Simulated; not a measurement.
# GdCo2B2 (I4/mmm): the equilibrium volume, part 3 of 3

At what volume is GdCo2B2 (I4/mmm) free of pressure? This structure was made by substitution into a known type, so it needn't be the compound's stable form.

DFT PBEsol, scalar-relativistic, plane waves, PAW. The steps go on from the part before.

## (4) Relaxing cell and atoms

input.yaml reads:

```yaml
crystal:
  lattice:
    - [-1.7586568368, 1.7586568368, 4.7078303547]
    - [1.7586568368, -1.7586568368, 4.7078303547]
    - [1.7586568368, 1.7586568368, -4.7078303547]
  atoms:
    - { symbol: Gd, position: [0.0, 0.0, 0.0], spin: 7.63 }
    - { symbol: Co, position: [0.75, 0.25, 0.5] }
    - { symbol: Co, position: [0.25, 0.75, 0.5] }
    - { symbol: B, position: [0.3469507557, 0.3469507557, 0.0] }
    - { symbol: B, position: [0.6530492443, 0.6530492443, 0.0] }
basis:
  ecutwfc: 420
kpoints:
  mp_grid: { grid: [12, 12, 12] }
hamiltonian:
  xc: pbesol
scf:
  occupations: { method: gaussian, width: 0.05 }
  lower_state_search: "off"
output:
  forces: true
  stress: true
  eigenvalues: true
  populations: true
  hubbard: { sites: [{ species: Gd, l: f }] }
magnetization:
  spin_polarized: true
relax:
  adjacent_minimum: "off"
  f_tol: 0.005
  max_steps: 80
  cell: { stress_tol: 0.05 }
```

On the command line:

```bash
$ dft run input.yaml --threads 8 --pin off --max-ram 14336MiB --backend cpu --events-out ev --progress --plain --runs-dir out
```

Standard output:

```text
Warning: RAYON_NUM_THREADS=8 ignored (pool sized by the plan → 8); use --threads N
basis.fft_grid_basis auto: the FFT boxes are laid along the combinations [[1, 0, 1], [0, 1, 1], [0, 0, 1]] of the cell's own vectors, 3.517, 3.517 and 5.324 Å long. The dense box has 24×24×36 points. Along the cell's own vectors, as sized, it would have 36×36×36, 2.25 times as many. Of the 16 symmetry operations that the crystal satisfies within crystal.symmetry.tolerance (time reversal apart; of a slab, those that keep its plane) the dense box along the cell's own vectors carries 16, and the one as laid loses 12 of those. basis.fft_grid_basis: typed keeps the cell's own vectors: state it where this run's energies or levels are differenced outside the engine with another run's, or held beside a run that keeps those vectors.
Gd: projections on atomic orbitals take those of the free atom [Kr 4d10] 4f7 5s2 5p6 5d1 6s2, of charge +0.00 (hamiltonian.pseudopotentials.projection_atoms); the dataset's partial waves leave at most 2.5e-4 of an orbital's norm unspanned inside its sphere
Engine: dft, aarch64-unknown-linux-gnu
Pseudopotentials: kind: paw
Pseudopotential: Gd, paw, valence charge 18, recommended cutoff 420 eV (normal), Gd.paw
Pseudopotential: Co, paw, valence charge 17, recommended cutoff 420 eV (normal), Co.paw
Pseudopotential: B, paw, valence charge 3, recommended cutoff 420 eV (normal), B.paw
Functional definition: PBEsol
  exchange = pbesol_x
  correlation = pbesol_c
Crystal: 5 atoms, lattice volume = 58.243 Å³
Basis set: ecut = 420 eV, 1119 PW (Γ), FFT grids on a1+a3, a2+a3, a3, exchange–correlation on 48×48×72 points (8 copies of the dense FFT grid, shifted against one another)
Bands: 40, of which v1, the nominal top of the filled ones, is band 29 counted from 1 (28 counted from 0)
Symmetry: 16 space group operations
Space group: I4/mmm (ITA 139), of the structure as read, at distance tolerance 3.9e-5 Å
Magnetic group: BNS 139.531 (UNI 1191), of the structure as read, at distance tolerance 3.9e-5 Å
k-points: 163 of 1728
Non-local potential: Gd, projectors of the file, l = 0: 3, l = 1: 2, l = 2: 2, l = 3: 3
Non-local potential: Co, projectors of the file, l = 0: 3, l = 1: 2, l = 2: 3, l = 3: 1
Non-local potential: B, projectors of the file, l = 0: 2, l = 1: 2, l = 2: 1
PAW form: soft (Blöchl's): semilocal exchange-correlation on the pseudo side does not see the compensation charge
PAW frozen core: Gd, regenerated for the run's functional, and the local potential with it (the file was generated under x = pbe(κ = 0.804, μ = 0.2195149727645171), c = pbe(β = 0.06672455060314922))
PAW frozen core: Co, regenerated for the run's functional, and the local potential with it (the file was generated under x = pbe(κ = 0.804, μ = 0.2195149727645171), c = pbe(β = 0.06672455060314922))
PAW frozen core: B, regenerated for the run's functional, and the local potential with it (the file was generated under x = pbe(κ = 0.804, μ = 0.2195149727645171), c = pbe(β = 0.06672455060314922))
PAW one-centre angular grid: Gd, 590 points (default); XC on 64 Gauss nodes
PAW one-centre angular grid: Co, 590 points (default); XC on 64 Gauss nodes
PAW one-centre angular grid: B, 110 points (default); XC on 64 Gauss nodes
Initial density: superposition of atomic densities (chi_scale 0.1, normalization cell, long waves kept (reshape's long-wave potential 0.00 eV rms))
Starting moments: Σ|m| = 7.63 μB on 1 of 5 sites
Initial wavefunctions: pseudopotential atomic-orbital guess
Functional: x = pbesol(κ = 0.804, μ = 0.12345679012345678), c = pbesol(β = 0.046)
SCF iter   1: F=—  HF=-19722.816518 eV  |F-HF|=—  |Δ(HF+E_count)|=         —  Δρ=2.31e-1 (↑2.14e-1 ↓2.31e-1)  dr2=2.95e1  dr2_m=1.64e1  M=7.201 μB ∫|m|=7.520 μB  β_m=1.00  ethr=3.10e-3  ⟨swp⟩=5.9  Hψ=49154  notcnv=0  defer=6
preconditioner: auto → Kerker (q_TF=auto, 2.726 Å⁻¹)  [metal: Δε(μ)=0.002 eV  Ē_g=8.610 eV  σ=0.050 eV  W_gap=0.02  n_scr=24 (ndim 8)  ℏωp=30.8 eV  f_vac=0.000  D(μ)=3.33/eV (n_scr^D=32)]
spin=Collinear: Kerker preconditioning applied to the charge; magnetization (m = ρ↑ − ρ↓) channel mixes plain (no charge-response kernel on spin).
SCF iter   2: F=—  HF=-19717.950898 eV  |F-HF|=—  |Δ(HF+E_count)|=    4.87e0  Δρ=6.72e-2 (↑6.58e-2 ↓6.72e-2)  dr2=8.23e0  dr2_m=2.11e-1  M=7.053 μB ∫|m|=7.198 μB  β_m=0.30  ethr=3.10e-3  ⟨swp⟩=3.0  Hψ=30941  notcnv=0  defer=999
SCF iter   3: F=—  HF=-19720.125050 eV  |F-HF|=—  |Δ(HF+E_count)|=    2.17e0  Δρ=2.46e-2 (↑1.82e-2 ↓2.46e-2)  dr2=9.53e-1  dr2_m=8.72e-2  M=7.004 μB ∫|m|=7.196 μB  β_m=0.30  ethr=3.10e-3  ⟨swp⟩=2.9  Hψ=24887  notcnv=0  defer=1055
SCF iter   4: F=—  HF=-19721.259992 eV  |F-HF|=—  |Δ(HF+E_count)|=    1.13e0  Δρ=1.70e-2 (↑1.70e-2 ↓1.69e-2)  dr2=6.10e-1  dr2_m=5.78e-2  M=7.013 μB ∫|m|=7.198 μB  β_m=1.00  ethr=1.64e-3  ⟨swp⟩=2.7  Hψ=23105  notcnv=0  defer=1044
SCF iter   5: F=—  HF=-19721.673337 eV  |F-HF|=—  |Δ(HF+E_count)|=   4.13e-1  Δρ=9.60e-3 (↑9.60e-3 ↓8.85e-3)  dr2=2.47e-1  dr2_m=2.04e-4  M=6.990 μB ∫|m|=7.155 μB  β_m=0.30  ethr=1.05e-3  ⟨swp⟩=2.5  Hψ=17272  notcnv=0  defer=1069
SCF iter   6: F=—  HF=-19721.947775 eV  |F-HF|=—  |Δ(HF+E_count)|=   2.74e-1  Δρ=8.26e-3 (↑7.19e-3 ↓8.26e-3)  dr2=8.83e-2  dr2_m=1.53e-3  M=6.987 μB ∫|m|=7.156 μB  β_m=0.30  ethr=4.26e-4  ⟨swp⟩=3.0  Hψ=23691  notcnv=0  defer=1075
SCF iter   7: F=—  HF=-19722.127300 eV  |F-HF|=—  |Δ(HF+E_count)|=   1.80e-1  Δρ=5.34e-3 (↑4.72e-3 ↓5.34e-3)  dr2=3.54e-2  dr2_m=8.38e-4  M=6.989 μB ∫|m|=7.154 μB  β_m=0.30  ethr=1.52e-4  ⟨swp⟩=2.2  Hψ=19574  notcnv=0  defer=1075
SCF iter   8: F=—  HF=-19722.212143 eV  |F-HF|=—  |Δ(HF+E_count)|=   8.48e-2  Δρ=1.76e-3 (↑1.60e-3 ↓1.76e-3)  dr2=4.13e-3  dr2_m=4.44e-4  M=6.994 μB ∫|m|=7.160 μB  β_m=1.00  ethr=6.10e-5  ⟨swp⟩=2.3  Hψ=21727  notcnv=0  defer=1075
SCF iter   9: F=—  HF=-19722.252959 eV  |F-HF|=—  |Δ(HF+E_count)|=   4.08e-2  Δρ=5.28e-4 (↑5.23e-4 ↓5.28e-4)  dr2=5.98e-4  dr2_m=1.26e-5  M=6.995 μB ∫|m|=7.160 μB  β_m=1.00  ethr=7.12e-6  ⟨swp⟩=2.0  Hψ=18777  notcnv=0  defer=1075
SCF iter  10: F=—  HF=-19722.272783 eV  |F-HF|=—  |Δ(HF+E_count)|=   1.98e-2  Δρ=1.11e-3 (↑1.01e-3 ↓1.11e-3)  dr2=1.93e-3  dr2_m=7.46e-6  M=6.998 μB ∫|m|=7.163 μB  β_m=1.00  ethr=1.03e-6  ⟨swp⟩=2.0  Hψ=20574  notcnv=0  defer=1075
SCF iter  11: F=—  HF=-19722.282669 eV  |F-HF|=—  |Δ(HF+E_count)|=   9.89e-3  Δρ=1.86e-4 (↑1.86e-4 ↓1.54e-4)  dr2=3.23e-5  dr2_m=2.74e-6  M=6.998 μB ∫|m|=7.163 μB  β_m=0.30  ethr=1.03e-6  ⟨swp⟩=2.0  Hψ=22943  notcnv=0  defer=1075
Mixer restart at iter 11: flushing history
spin-set hold released at iteration 11 (settled: charge residual and site-moment steps within their bounds): the magnetisation degrees of freedom join the quasi-Newton model from the next iteration; the mixer history was flushed
SCF iter  12: F=—  HF=-19722.287816 eV  |F-HF|=—  |Δ(HF+E_count)|=   5.15e-3  Δρ=1.74e-4 (↑1.74e-4 ↓1.31e-4)  dr2=3.52e-5  dr2_m=3.18e-6  M=6.998 μB ∫|m|=7.164 μB  β_m=0.65  ethr=5.56e-8  ⟨swp⟩=2.0  Hψ=20532  notcnv=0  defer=1075
SCF iter  13: F=—  HF=-19722.292989 eV  |F-HF|=—  |Δ(HF+E_count)|=   5.17e-3  Δρ=1.05e-4 (↑1.00e-4 ↓1.05e-4)  dr2=2.46e-5  dr2_m=1.17e-6  M=7.000 μB ∫|m|=7.166 μB  β_m=0.82  ethr=5.56e-8  ⟨swp⟩=2.6  Hψ=21835  notcnv=0  defer=1075
SCF iter  14: F=—  HF=-19722.292989 eV  |F-HF|=—  |Δ(HF+E_count)|=   3.29e-7  Δρ=2.16e-4 (↑2.16e-4 ↓1.96e-4)  dr2=6.67e-5  dr2_m=3.76e-7  M=7.000 μB ∫|m|=7.167 μB  β_m=0.82  ethr=4.23e-8  ⟨swp⟩=2.0  Hψ=18159  notcnv=0  defer=1075
SCF iter  15: F=—  HF=-19722.292987 eV  |F-HF|=—  |Δ(HF+E_count)|=   2.25e-6  Δρ=1.71e-4 (↑1.61e-4 ↓1.71e-4)  dr2=4.97e-5  dr2_m=4.41e-8  M=7.000 μB ∫|m|=7.167 μB  β_m=0.63  ethr=4.23e-8  ⟨swp⟩=2.0  Hψ=20344  notcnv=0  defer=1075
SCF iter  16: F=—  HF=-19722.292984 eV  |F-HF|=—  |Δ(HF+E_count)|=   3.47e-6  Δρ=7.67e-5 (↑7.03e-5 ↓7.67e-5)  dr2=9.08e-6  dr2_m=1.90e-8  M=7.000 μB ∫|m|=7.167 μB  β_m=0.70  ethr=4.23e-8  ⟨swp⟩=1.1  Hψ=12126  notcnv=0  defer=1075
SCF iter  17: F=—  HF=-19722.292983 eV  |F-HF|=—  |Δ(HF+E_count)|=   6.40e-7  Δρ=1.62e-5 (↑1.32e-5 ↓1.62e-5)  dr2=4.50e-7  dr2_m=9.67e-9  M=7.000 μB ∫|m|=7.167 μB  β_m=0.63  ethr=1.56e-8  ⟨swp⟩=2.0  Hψ=15575  notcnv=0  defer=1075
iter 18 did not close the SCF: its close was put off until two iterations running show no level that it waits for move by more than its bar (scf_convergence_deferred on its scf_iter line)
SCF iter  18: F=-19722.292983 eV  HF=-19722.292983 eV  |F-HF|=4.02e-9  |Δ(HF+E_count)|=   5.92e-8  Δρ=2.92e-6 (↑2.92e-6 ↓2.55e-6)  dr2=8.56e-9  dr2_m=1.16e-9  M=7.000 μB ∫|m|=7.167 μB  β_m=0.77  ethr=1.72e-10  ⟨swp⟩=10.1  Hψ=64404  notcnv=0
iter 19 did not close the SCF: its close was put off until two iterations running show no level that it waits for move by more than its bar (scf_convergence_deferred on its scf_iter line)
SCF iter  19: F=-19722.292983 eV  HF=-19722.292983 eV  |F-HF|=2.62e-9  |Δ(HF+E_count)|=  9.60e-10  Δρ=1.94e-6 (↑9.36e-7 ↓1.94e-6)  dr2=3.67e-9  dr2_m=1.69e-10  M=7.000 μB ∫|m|=7.167 μB  β_m=0.89  ethr=1.48e-11  ⟨swp⟩=2.0  Hψ=35772  notcnv=0
SCF iter  20: F=-19722.292983 eV  HF=-19722.292983 eV  |F-HF|=2.17e-9  |Δ(HF+E_count)|=  2.58e-10  Δρ=1.29e-6 (↑8.06e-7 ↓1.29e-6)  dr2=2.16e-9  dr2_m=3.59e-11  M=7.000 μB ∫|m|=7.167 μB  ethr=6.33e-12  ⟨swp⟩=1.5  Hψ=27213  notcnv=0
SCF 1 converged in 20 iterations: F = -19722.292983 eV  dr2 = 2.16e-9
relax step   1: F+E_penalty+E_count = -19722.29298291 eV  Δ(F+E_penalty+E_count) = +0.000e0 eV  max|allowed force component| = 1.148e-2 eV/Å  Δτ_max = 0.0000 Å  P = -0.012 GPa  Ω = 58.243 Å³  (20 SCF iters, dr2 threshold 1.00e-7 eV, accepted)
[... 14 lines left out ...]
relax step   2: F+E_penalty+E_count = -19722.29300817 eV  Δ(F+E_penalty+E_count) = -2.526e-5 eV  max|allowed force component| = 6.101e-3 eV/Å  Δτ_max = 0.0004 Å  P = +0.008 GPa  Ω = 58.236 Å³  energy of the carried Pulay correction = +8.126e-6 eV  (6 SCF iters, dr2 threshold 2.34e-8 eV, accepted)
[... 14 lines left out ...]
relax step   3: F+E_penalty+E_count = -19722.29299034 eV  Δ(F+E_penalty+E_count) = +1.783e-5 eV  max|allowed force component| = 2.055e-3 eV/Å  Δτ_max = 0.0007 Å  P = -0.028 GPa  Ω = 58.256 Å³  energy of the carried Pulay correction = -1.433e-5 eV  (8 SCF iters, dr2 threshold 2.33e-9 eV, accepted)
[... 10 lines left out ...]
relax step   4: F+E_penalty+E_count = -19722.29300784 eV  Δ(F+E_penalty+E_count) = -1.750e-5 eV  max|allowed force component| = 2.054e-3 eV/Å  Δτ_max = 0.0000 Å  P = -0.028 GPa  Ω = 58.256 Å³  stress off target by 3.33e-2 GPa  SCF on the basis re-selected at this cell (its energy is not comparable with the rows above)  (5 SCF iters)
basis re-selected at this cell: Δ(F+E_penalty+E_count) = -1.750e-5 eV, ΔP = +0.000 GPa vs the last step (what re-selecting the basis moved, of the pressure what is left beyond the Pulay correction that the steps carried, after the strain that the cell walked since its last selection, with what the two solves' SCF thresholds leave and, on support functions, any second-order correction that the steps lacked; it is no measure of the basis error at this ecutwfc). This SCF's stress stands 3.33e-2 GPa from its target on what of the cell is left free (relax.cell.stress_tol is 5.00e-2 GPa) and its largest allowed force component is 2.05e-3 eV/Å (relax.f_tol is 5.00e-3 eV/Å): within both
SCF converged after 5 iterations
Magnetization: 7.0004 μB (32.5002 up, 25.4998 down)
Absolute magnetization: 7.1668 μB (∫|ρ↑−ρ↓|, with the PAW one-centre terms)
Spin contamination: 0.0602 ħ² per cell (⟨S²⟩ above its minimum at these occupations)
Per-site moments (μB) at R_I (Å): [(6.9381801408501005, 1.1860819810383885), (-0.023636909007154695, 0.8172726296487898), (-0.023636909007154528, 0.8172726296487898), (-0.011402286744522044, 0.8172726296487904), (-0.011402286744522011, 0.8172726296487898)]
Free energy (F): -19722.293008 eV
Harris-Foulkes:  -19722.293008 eV  (|F-HF|=1.46e-11)
Internal energy: -19722.291024 eV  (E = F + TS)
E sigma→0 (E₀):  -19722.292016 eV
Entropy (-TS):   -0.001983 eV (-0.397 meV/atom)
Fermi energy:    16.217590 eV
--- Per-component energies (eV) ---
  E_band       = -461.241915
  E_kinetic    = 1419.755942
  E_local      = -9019.414777  (includes V_loc(G=0)·N_el)
  E_nonlocal   = 1219.619319
  E_hartree    = 3873.525035
  E_xc         = -616.775443
  E_vxc        = -745.192547  (∫ρ·V_xc dr)
  E_paw        = -9460.672944  (= ΣΔE_a)
  E_vpaw       = -1083.059551  (= ΣTr[D̂ρ^β])
  E_aug_tail   = 0.000141  (compensation charges beyond the density's cutoff)
  E_ewald      = -7139.395729
  E_core_change = 1.067431  (= ΣΔE_core)
  E_smearing   = -0.001983  (= −TS)
  E_closure    = 0.000000  (closes the sum)
  Σ components = -19722.293008   (vs F -19722.293008, Δ=0.00e0)
--- Forces (eV/Å), atoms counted from 1 ---
  atom   1  Gd     0.00000000     0.00000000    -0.00000000
  atom   2  Co    -0.00000000     0.00000000    -0.00000000
  atom   3  Co     0.00000000     0.00000000     0.00000000
  atom   4  B      0.00000000     0.00000000    -0.00205444
  atom   5  B     -0.00000000     0.00000000     0.00205444
  max |Σ_I F_I| component: 3.82e-17 eV/Å
--- Stress (GPa, compression-positive) ---
       -0.033340      -0.000000       0.000000
       -0.000000      -0.033340      -0.000000
        0.000000      -0.000000      -0.016403
  P = ⅓ Tr σ = -0.0277 GPa (-0.277 kbar)
--- Band table (eV; the first three rows and the last of 326) ---
  k-point 0 ↑: bands = ["-78.5235", "-78.4844", "-42.1026", "-42.1026", "-41.9364", "-41.9364", "-41.7912", "-41.7524", "-28.0956", "-5.5973", "-5.3877", "-5.3877", "5.6992", "9.4278", "10.9275", "12.1279", "12.1279", "12.2484", "12.3377", "12.3377", "12.3933", "12.4134", "12.7712", "12.9928", "12.9928", "13.7718", "14.1445", "14.1445", "15.2273", "15.7138", "15.7138", "15.7138", "15.7640", "15.8330", "16.5240", "21.0333", "21.0333", "21.2713", "22.1754", "23.1017"]
[... 3 lines left out ...]
--- Relaxed structure (3 steps of the walk, 3 accepted, 1 SCFs on fresh bases) ---
  F+E_penalty+E_count = -19722.29300784 eV   max|allowed force component| = 2.054e-3 eV/Å   (the final SCF, on the basis selected at the relaxed cell)
  cell:  # Å, volume = 58.2558 Å³
    - [-1.7591758122122896, 1.7591758122122896, 4.706096530389906]
    - [1.7591758122122896, -1.7591758122122896, 4.706096530389906]
    - [1.7591758122122896, 1.7591758122122896, -4.706096530389906]
  atoms:
    - { symbol: Gd, position: [-3.454464447948226e-21, -3.454464447948211e-21, 2.3955621501536823e-36] }
    - { symbol: Co, position: [0.75, 0.2500000000000001, 0.5] }
    - { symbol: Co, position: [0.2500000000000001, 0.75, 0.5] }
    - { symbol: B, position: [0.3468358851183274, 0.3468358851183274, -6.417080678137753e-35] }
    - { symbol: B, position: [0.6531641148816729, 0.6531641148816729, -1.8749798269317184e-34] }
--- Löwdin populations: 5 sites ---
  site symbol       q [e]    m [muB]
     0     Gd     17.6576     7.0841
     1     Co     16.3542    -0.0241
     2     Co     16.3542    -0.0241
     3      B      3.6948    -0.0171
     4      B      3.6948    -0.0171
  spilling = 0.004215 (of n_electrons = 58.000000)
--- Occupation matrices: 1 shell (Löwdin-built; ε = 2.00e-2, provisional) ---
  Gd0 f_4F: site group D4h (4/mmm)
  Gd0 f_4F up     Tr n = 6.9870  λ = 0.998 0.998 0.998 0.998 0.999 0.999 0.999  [7× z3 0.14 Eu(0.57)]
  Gd0 f_4F dn     Tr n = 0.1272  λ = 0.012 0.012 0.014 0.017 0.021 0.025 0.025  [7× z3 0.14 Eu(0.57)]
  Tr n, λ and their labels are of the run-group-symmetrised matrices; stabiliser: 16 of 32 elements of G0×{1,Θ} (closed), max defect 4.1e-15 at τ = 4.2e-3
```

Wall time 31 s (8 threads of Arm Neoverse V1, shared host); peak memory 0.92 GiB.

How the relaxation went:

```
step  energy from step 1 (meV/atom)  largest force component (eV/Å)  pressure (GPa)  volume (Å³/atom)
   1                            0.0                           0.011           -0.01            11.649
   2                            0.0                           0.006            0.01            11.647
   3                            0.0                           0.002           -0.03            11.651
   4                            0.0                           0.002           -0.03            11.651
```

Step 1 is the start. Step 4 repeats the geometry before it on a plane-wave basis chosen anew for the final cell, which leaves the energy as it was. The run keeps the 16 symmetry operations that it found, so it can't reach a distortion that breaks them.

Read off: volume 11.651 Å³/atom, pressure -0.03 GPa, a metal on this mesh, spin moments in the atoms' spheres Gd 6.94 μB.

## (5) The way to zero pressure

```
step   level      mesh  relaxed  volume (Å³/atom)  pressure (GPa)
   2  PBEsol     8×8×8  nothing            12.301          -17.48
   3  PBEsol     8×8×8      all            11.649           -0.02
   4  PBEsol  12×12×12      all            11.651           -0.03
```

How the cell compares, before and after:

| cell as typed | before | after | change |
| --- | --- | --- | --- |
| a (Å) | 5.369 | 5.323 | -0.9 % |
| b (Å) | 5.369 | 5.323 | -0.9 % |
| c (Å) | 5.369 | 5.323 | -0.9 % |
| α (°) | 140.73 | 141.41 | +0.67° |
| β (°) | 140.73 | 141.41 | +0.67° |
| γ (°) | 56.74 | 55.73 | -1.01° |
| volume (Å³/atom) | 12.301 | 11.651 | -5.3 % |
| shortest distance (Å) | 2.151 | 1.981 | -7.9 % |
| space group | I4/mmm | I4/mmm | same |

## (6) Summary of results

The summary covers parts 1 to 3. Changes of volume or cell count from the first structure of part 1.

```
               quantity                                                                      value
                 volume                                                             11.651 Å³/atom
               pressure                                                                  -0.03 GPa
      conventional cell  a = 3.518 Å, b = 3.518 Å, c = 9.412 Å, α = 90.00°, β = 90.00°, γ = 90.00°
        gap on the mesh                                                               none (metal)
spin moments in spheres                                                                 Gd 6.94 μB
```

From the first run shown, the volume went from 12.30 to 11.65 Å³/atom (-5.3 %) in 3 runs, where the pressure is zero within 0.03 GPa. No U acts on the 4f shell, so its levels can lie too near the Fermi level. Spin–orbit coupling is left out, though the cell holds Gd; it splits the 4f levels.
